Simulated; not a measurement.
# BeFe3: one candidate structure, part 3 of 4

Aim: relax BeFe3 from this start, A15 type (Pm-3n, No. 223), and see where it ends.

DFT PBE, scalar-relativistic, plane waves, PAW. Earlier steps stand in the parts before.

**4. Full relaxation**

The input, input.yaml:

```yaml
crystal:
  lattice:
    - [4.3854207651, 0.0, 0.0]
    - [0.0, 4.3854207651, 0.0]
    - [0.0, 0.0, 4.3854207651]
  atoms:
    - { symbol: Be, position: [0.0, 0.0, 0.0], spin: -0.16 }
    - { symbol: Be, position: [0.5, 0.5, 0.5], spin: -0.16 }
    - { symbol: Fe, position: [0.0, 0.5, 0.25], spin: 2.24 }
    - { symbol: Fe, position: [0.0, 0.5, 0.75], spin: 2.24 }
    - { symbol: Fe, position: [0.25, 0.0, 0.5], spin: 2.24 }
    - { symbol: Fe, position: [0.75, 0.0, 0.5], spin: 2.24 }
    - { symbol: Fe, position: [0.5, 0.75, 0.0], spin: 2.24 }
    - { symbol: Fe, position: [0.5, 0.25, 0.0], spin: 2.24 }
basis:
  ecutwfc: 420
kpoints:
  mp_grid: { grid: [8, 8, 8] }
hamiltonian:
  xc: pbe
scf:
  occupations: { method: gaussian, width: 0.1 }
output:
  forces: true
  stress: true
  eigenvalues: true
  populations: true
magnetization:
  spin_polarized: true
relax:
  adjacent_minimum: "off"
  f_tol: 0.01
  max_steps: 80
  cell: { stress_tol: 0.05 }
```

Started as:

```
$ dft run input.yaml --threads 1 --pin off --max-ram 2560MiB --backend cpu --events-out ev --progress --plain --runs-dir out
```

What it wrote:

```text
Warning: RAYON_NUM_THREADS=1 ignored (pool sized by the plan → 1); use --threads N
Engine: dft, aarch64-unknown-linux-gnu
Pseudopotentials: kind: paw
Pseudopotential: Be, paw, valence charge 2, recommended cutoff 420 eV (normal), Be.paw
Pseudopotential: Fe, paw, valence charge 16, recommended cutoff 420 eV (normal), Fe.paw
Functional definition: PBE
  parameter kappa = 0.804
  parameter beta = 0.06672455060314922
  exchange = pbe_x(kappa = kappa, mu = beta*pi^2/3)
  correlation = pbe_c(beta = beta)
Crystal: 8 atoms, lattice volume = 84.340 Å³
Basis set: ecut = 420 eV, 1647 PW (Γ), exchange–correlation on 60×60×60 points (8 copies of the dense FFT grid, shifted against one another)
Bands: 69, of which v1, the nominal top of the filled ones, is band 50 counted from 1 (49 counted from 0)
Symmetry: 48 space group operations
Space group: Pm-3n (ITA 223), of the structure as read, at distance tolerance 4.4e-5 Å
Magnetic group: BNS 223.104 (UNI 1606), of the structure as read, at distance tolerance 4.4e-5 Å
k-points: 35 of 512
Non-local potential: Be, projectors of the file, l = 0: 2, l = 1: 2, l = 2: 1
Non-local potential: Fe, projectors of the file, l = 0: 3, l = 1: 2, l = 2: 3, l = 3: 1
PAW form: soft (Blöchl's): semilocal exchange-correlation on the pseudo side does not see the compensation charge
PAW one-centre angular grid: Be, 110 points (default); XC on 64 Gauss nodes
PAW one-centre angular grid: Fe, 590 points (default); XC on 64 Gauss nodes
Initial density: superposition of atomic densities (chi_scale 0.1, normalization cell)
Starting moments: Σ|m| = 13.76 μB on 8 of 8 sites
Initial wavefunctions: pseudopotential atomic-orbital guess
Functional: x = pbe(κ = 0.804, μ = 0.2195149727645171), c = pbe(β = 0.06672455060314922)
SCF iter   1: F=—  HF=-27068.464227 eV  |F-HF|=—  |Δ(HF+E_count)|=         —  Δρ=7.34e-2 (↑6.32e-2 ↓7.34e-2)  dr2=1.08e1  dr2_m=2.43e-1  M=11.469 μB ∫|m|=12.335 μB  β_m=0.30  ethr=3.10e-3  ⟨swp⟩=5.5  Hψ=18011  notcnv=0  defer=53
Mixer restart at iter 1: flushing history
preconditioner: auto → Kerker (q_TF=auto, 2.807 Å⁻¹)  [metal: Δε(μ)=0.006 eV  Ē_g=7.074 eV  σ=0.100 eV  W_gap=0.03  n_scr=26 (ndim 8)  ℏωp=29.2 eV  f_vac=0.000  D(μ)=6.88/eV (n_scr^D=80)]
spin=Collinear: Kerker preconditioning applied to the charge; magnetization (m = ρ↑ − ρ↓) channel mixes plain (no charge-response kernel on spin).
SCF iter   2: F=—  HF=-27064.711977 eV  |F-HF|=—  |Δ(HF+E_count)|=    3.75e0  Δρ=3.36e-2 (↑1.28e-2 ↓3.36e-2)  dr2=1.01e0  dr2_m=2.21e-1  M=11.657 μB ∫|m|=12.678 μB  β_m=0.36  ethr=3.10e-3  ⟨swp⟩=2.6  Hψ=8202  notcnv=0  defer=453
SCF iter   3: F=—  HF=-27066.115647 eV  |F-HF|=—  |Δ(HF+E_count)|=    1.40e0  Δρ=1.48e-2 (↑1.48e-2 ↓1.25e-2)  dr2=9.78e-2  dr2_m=1.08e-1  M=11.634 μB ∫|m|=12.808 μB  β_m=0.62  ethr=1.01e-3  ⟨swp⟩=2.0  Hψ=5947  notcnv=0  defer=457
SCF iter   4: F=—  HF=-27068.119979 eV  |F-HF|=—  |Δ(HF+E_count)|=         —  Δρ=1.27e-2 (↑1.27e-2 ↓7.14e-3)  dr2=2.95e-1  dr2_m=1.17e-2  M=11.490 μB ∫|m|=12.812 μB  β_m=0.62  ethr=9.78e-5  ⟨swp⟩=2.5  Hψ=9107  notcnv=0  defer=467
Mixer restart at iter 4: flushing history
SCF iter   5: F=—  HF=-27068.432129 eV  |F-HF|=—  |Δ(HF+E_count)|=   3.12e-1  Δρ=4.05e-3 (↑4.05e-3 ↓3.83e-3)  dr2=3.66e-2  dr2_m=5.01e-3  M=11.319 μB ∫|m|=12.676 μB  β_m=0.62  ethr=9.78e-5  ⟨swp⟩=2.3  Hψ=9248  notcnv=0  defer=468
SCF iter   6: F=—  HF=-27068.454097 eV  |F-HF|=—  |Δ(HF+E_count)|=   2.20e-2  Δρ=4.08e-3 (↑4.08e-3 ↓3.47e-3)  dr2=6.13e-2  dr2_m=3.81e-4  M=11.346 μB ∫|m|=12.732 μB  β_m=0.75  ethr=3.66e-5  ⟨swp⟩=2.2  Hψ=7975  notcnv=0  defer=481
SCF iter   7: F=—  HF=-27068.445974 eV  |F-HF|=—  |Δ(HF+E_count)|=   8.12e-3  Δρ=5.11e-3 (↑5.11e-3 ↓2.07e-3)  dr2=2.78e-2  dr2_m=1.90e-3  M=11.208 μB ∫|m|=12.630 μB  β_m=0.88  ethr=3.66e-5  ⟨swp⟩=2.0  Hψ=8277  notcnv=0  defer=489
SCF iter   8: F=—  HF=-27068.455881 eV  |F-HF|=—  |Δ(HF+E_count)|=   9.91e-3  Δρ=2.25e-3 (↑2.25e-3 ↓1.01e-3)  dr2=5.36e-3  dr2_m=3.34e-4  M=11.239 μB ∫|m|=12.657 μB  β_m=0.94  ethr=2.78e-5  ⟨swp⟩=1.3  Hψ=5682  notcnv=0  defer=486
SCF iter   9: F=—  HF=-27068.458866 eV  |F-HF|=—  |Δ(HF+E_count)|=   2.98e-3  Δρ=3.66e-4 (↑3.66e-4 ↓2.09e-4)  dr2=1.71e-4  dr2_m=7.28e-6  M=11.263 μB ∫|m|=12.678 μB  β_m=0.97  ethr=5.36e-6  ⟨swp⟩=2.2  Hψ=6900  notcnv=0  defer=486
SCF iter  10: F=—  HF=-27068.459065 eV  |F-HF|=—  |Δ(HF+E_count)|=   2.00e-4  Δρ=4.37e-5 (↑4.37e-5 ↓4.30e-5)  dr2=4.09e-6  dr2_m=6.25e-8  M=11.270 μB ∫|m|=12.683 μB  β_m=0.98  ethr=1.71e-7  ⟨swp⟩=2.9  Hψ=8596  notcnv=0  defer=486
SCF iter  11: F=—  HF=-27068.459056 eV  |F-HF|=—  |Δ(HF+E_count)|=   9.24e-6  Δρ=5.03e-6 (↑5.03e-6 ↓3.01e-6)  dr2=1.42e-8  dr2_m=2.17e-9  M=11.271 μB ∫|m|=12.685 μB  β_m=0.99  ethr=4.09e-9  ⟨swp⟩=2.1  Hψ=7076  notcnv=0  defer=486
SCF iter  12: F=-27068.459056 eV  HF=-27068.459056 eV  |F-HF|=1.09e-11  |Δ(HF+E_count)|=   1.13e-8  Δρ=5.21e-7 (↑5.21e-7 ↓3.96e-7)  dr2=1.87e-10  dr2_m=6.58e-11  M=11.271 μB ∫|m|=12.685 μB  ethr=1.42e-11  ⟨swp⟩=7.2  Hψ=20076  notcnv=0
SCF 1 converged in 12 iterations: F = -27068.459056 eV  dr2 = 1.87e-10
relax step   1: F+E_penalty+E_count = -27068.45905626 eV  Δ(F+E_penalty+E_count) = +0.000e0 eV  max|allowed force component| = 2.544e-17 eV/Å  Δτ_max = 0.0000 Å  P = -1.773 GPa  Ω = 84.340 Å³  (12 SCF iters, dr2 threshold 1.00e-7 eV, accepted)
[... 14 lines left out ...]
relax step   2: F+E_penalty+E_count = -27068.46347142 eV  Δ(F+E_penalty+E_count) = -4.415e-3 eV  max|allowed force component| = 3.800e-17 eV/Å  Δτ_max = 0.0000 Å  P = -0.781 GPa  Ω = 83.825 Å³  energy of the carried Pulay correction = +3.040e-4 eV  (7 SCF iters, dr2 threshold 8.00e-7 eV, accepted)
[... 11 lines left out ...]
relax step   3: F+E_penalty+E_count = -27068.46467290 eV  Δ(F+E_penalty+E_count) = -1.201e-3 eV  max|allowed force component| = 9.100e-17 eV/Å  Δτ_max = 0.0000 Å  P = +0.014 GPa  Ω = 83.425 Å³  energy of the carried Pulay correction = +5.418e-4 eV  (7 SCF iters, dr2 threshold 8.00e-7 eV, accepted)
[... 13 lines left out ...]
relax step   4: F+E_penalty+E_count = -27068.46416633 eV  Δ(F+E_penalty+E_count) = +5.066e-4 eV  max|allowed force component| = 9.042e-17 eV/Å  Δτ_max = 0.0000 Å  P = +0.011 GPa  Ω = 83.425 Å³  stress off target by 1.06e-2 GPa  SCF on the basis re-selected at this cell (its energy is not comparable with the rows above)  (8 SCF iters)
basis re-selected at this cell: Δ(F+E_penalty+E_count) = +5.066e-4 eV, ΔP = -0.003 GPa vs the last step (what re-selecting the basis moved, of the pressure what is left beyond the Pulay correction that the steps carried, after the strain that the cell walked since its last selection, with what the two solves' SCF thresholds leave and, on support functions, any second-order correction that the steps lacked; it is no measure of the basis error at this ecutwfc). This SCF's stress stands 1.06e-2 GPa from its target on what of the cell is left free (relax.cell.stress_tol is 5.00e-2 GPa) and its largest allowed force component is 9.04e-17 eV/Å (relax.f_tol is 1.00e-2 eV/Å): within both
SCF converged after 8 iterations
Magnetization: 11.1228 μB (55.5614 up, 44.4386 down)
Absolute magnetization: 12.5025 μB (∫|ρ↑−ρ↓|, with the PAW one-centre terms)
Spin contamination: 0.2883 ħ² per cell (⟨S²⟩ above its minimum at these occupations)
Per-site moments (μB) at R_I (Å): [(-0.14766343039442273, 1.007582548657795), (-0.14766343039442265, 1.007582548657795), (1.9167461231535106, 0.9012092286965275), (1.916746123153511, 0.9012092286965275), (1.9167461231535112, 0.9012092286965275), (1.9167461231535112, 0.9012092286965275), (1.9167461231535095, 0.9012092286965275), (1.9167461231535101, 0.9012092286965275)]
Free energy (F): -27068.464166 eV
Harris-Foulkes:  -27068.464166 eV  (|F-HF|=3.64e-12)
Internal energy: -27068.432336 eV  (E = F + TS)
E sigma→0 (E₀):  -27068.448251 eV
Entropy (-TS):   -0.031830 eV (-3.979 meV/atom)
Fermi energy:    16.608505 eV
--- Per-component energies (eV) ---
  E_band       = -1413.759107
  E_kinetic    = 2154.040503
  E_local      = -14228.923090  (includes V_loc(G=0)·N_el)
  E_nonlocal   = 1315.149917
  E_hartree    = 6047.856760
  E_xc         = -748.924088
  E_vxc        = -955.251644  (∫ρ·V_xc dr)
  E_paw        = -8315.593846  (= ΣΔE_a)
  E_vpaw       = -1794.493414  (= ΣTr[D̂ρ^β])
  E_aug_tail   = 0.004941  (compensation charges beyond the density's cutoff)
  E_ewald      = -13292.043432
  E_smearing   = -0.031830  (= −TS)
  E_closure    = 0.000000  (closes the sum)
  Σ components = -27068.464166   (vs F -27068.464166, Δ=0.00e0)
--- Forces (eV/Å), atoms counted from 1 ---
  atom   1  Be     0.00000000    -0.00000000     0.00000000
  atom   2  Be    -0.00000000    -0.00000000     0.00000000
  atom   3  Fe     0.00000000     0.00000000     0.00000000
  atom   4  Fe    -0.00000000    -0.00000000    -0.00000000
  atom   5  Fe     0.00000000     0.00000000     0.00000000
  atom   6  Fe    -0.00000000    -0.00000000    -0.00000000
  atom   7  Fe     0.00000000    -0.00000000     0.00000000
  atom   8  Fe    -0.00000000     0.00000000    -0.00000000
  max |Σ_I F_I| component: 5.61e-17 eV/Å
--- Stress (GPa, compression-positive) ---
        0.010610       0.000000       0.000000
        0.000000       0.010610      -0.000000
        0.000000      -0.000000       0.010610
  P = ⅓ Tr σ = 0.0106 GPa (0.106 kbar)
--- Band table (eV; the first three rows and the last of 70) ---
  k-point 0 ↑: bands = ["-71.4002", "-71.3656", "-71.3656", "-71.2441", "-71.2441", "-71.2441", "-37.8817", "-37.8817", "-37.8183", "-37.4549", "-37.4549", "-37.4549", "-37.3062", "-37.3062", "-37.3062", "-37.3041", "-37.3041", "-37.3041", "-37.2618", "-37.2618", "-37.2618", "-37.0223", "-37.0223", "-37.0223", "7.6495", "11.7430", "12.1052", "12.1052", "12.1273", "12.1273", "12.1273", "12.6837", "12.7055", "12.7055", "12.7055", "13.6402", "13.7345", "13.7345", "13.7345", "14.1638", "14.1638", "14.1638", "14.2889", "14.2889", "15.5826", "15.5826", "15.5826", "16.1665", "16.1665", "16.2121", "16.2121", "16.2121", "16.2131", "16.2131", "16.2131", "18.3984", "18.3984", "18.3984", "18.4757", "18.4757", "19.9128", "22.6197", "22.6197", "22.6197", "25.3451", "25.3451", "25.3451", "25.8312", "25.8312"]
[... 3 lines left out ...]
--- Relaxed structure (3 steps of the walk, 3 accepted, 1 SCFs on fresh bases) ---
  F+E_penalty+E_count = -27068.46416633 eV   max|allowed force component| = 9.042e-17 eV/Å   (the final SCF, on the basis selected at the relaxed cell)
  cell:  # Å, volume = 83.4248 Å³
    - [4.369499290649831, 3.6111186457260672e-34, 1.6049416203226962e-35]
    - [4.895071941984224e-34, 4.369499290649831, 0.0]
    - [1.6049416203226962e-35, 0.0, 4.369499290649831]
  atoms:
    - { symbol: Be, position: [-1.8504464001122113e-34, 4.974933152341235e-36, 2.744790704739992e-36] }
    - { symbol: Be, position: [0.5, 0.5, 0.5] }
    - { symbol: Fe, position: [1.3152122126879129e-34, 0.5, 0.25] }
    - { symbol: Fe, position: [1.1688233751017797e-34, 0.5, 0.75] }
    - { symbol: Fe, position: [0.25, -1.0121415723728722e-35, 0.5] }
    - { symbol: Fe, position: [0.75, -3.711185765367199e-35, 0.5] }
    - { symbol: Fe, position: [0.5, 0.75, 9.149302349133306e-37] }
    - { symbol: Fe, position: [0.5, 0.25, 2.744790704739992e-36] }
--- Löwdin populations: 8 sites ---
  site symbol       q [e]    m [muB]
     0     Be      0.9192    -0.0805
     1     Be      0.9192    -0.0805
     2     Fe     15.9782     1.9812
     3     Fe     15.9782     1.9812
     4     Fe     15.9782     1.9812
     5     Fe     15.9782     1.9812
     6     Fe     15.9782     1.9812
     7     Fe     15.9782     1.9812
  spilling = 0.022921 (of n_electrons = 100.000000)
```

Wall time 2.4 min (1 thread of Arm Neoverse V1, shared host); peak memory 0.59 GiB.

Relaxation path:

| step | E - E(step 1) (eV/cell) | largest force component (eV/Å) | pressure (GPa) | volume (Å³) |
| --- | --- | --- | --- | --- |
| 1 | 0.0000 | 0.0000 | -1.77 | 84.34 |
| 2 | -0.0044 | 0.0000 | -0.78 | 83.83 |
| 3 | -0.0056 | 0.0000 | 0.01 | 83.42 |
| 4 | -0.0051 | 0.0000 | 0.01 | 83.42 |

Step 1 is the start. Step 4 repeats the geometry before it on a plane-wave basis chosen anew for that cell, so its energy need not be comparable with the rows above.

|  | before | after | change |
| --- | --- | --- | --- |
| a (Å) | 4.385 | 4.369 | -0.4 % |
| b (Å) | 4.385 | 4.369 | -0.4 % |
| c (Å) | 4.385 | 4.369 | -0.4 % |
| volume (Å³/atom) | 10.54 | 10.43 | -1.1 % |
| shortest distance (Å) | 2.193 | 2.185 | -0.4 % |
| space group (0.01 Å) | Pm-3n | Pm-3n | same |

The run keeps the 48 symmetry operations of the start, so it could not have lowered the symmetry.

Site by site:

```
atom  moment in the atom's sphere (μB)  Löwdin electrons
 Be1                             -0.15              0.92
 Be2                             -0.15              0.92
 Fe3                              1.92             15.98
 Fe4                              1.92             15.98
 Fe5                              1.92             15.98
 Fe6                              1.92             15.98
 Fe7                              1.92             15.98
 Fe8                              1.92             15.98
```

The Löwdin counts miss 2.29 of the 100 electrons, which the atomic orbitals do not span, so they are no charges.

(Part 3 of 4 ends here.)
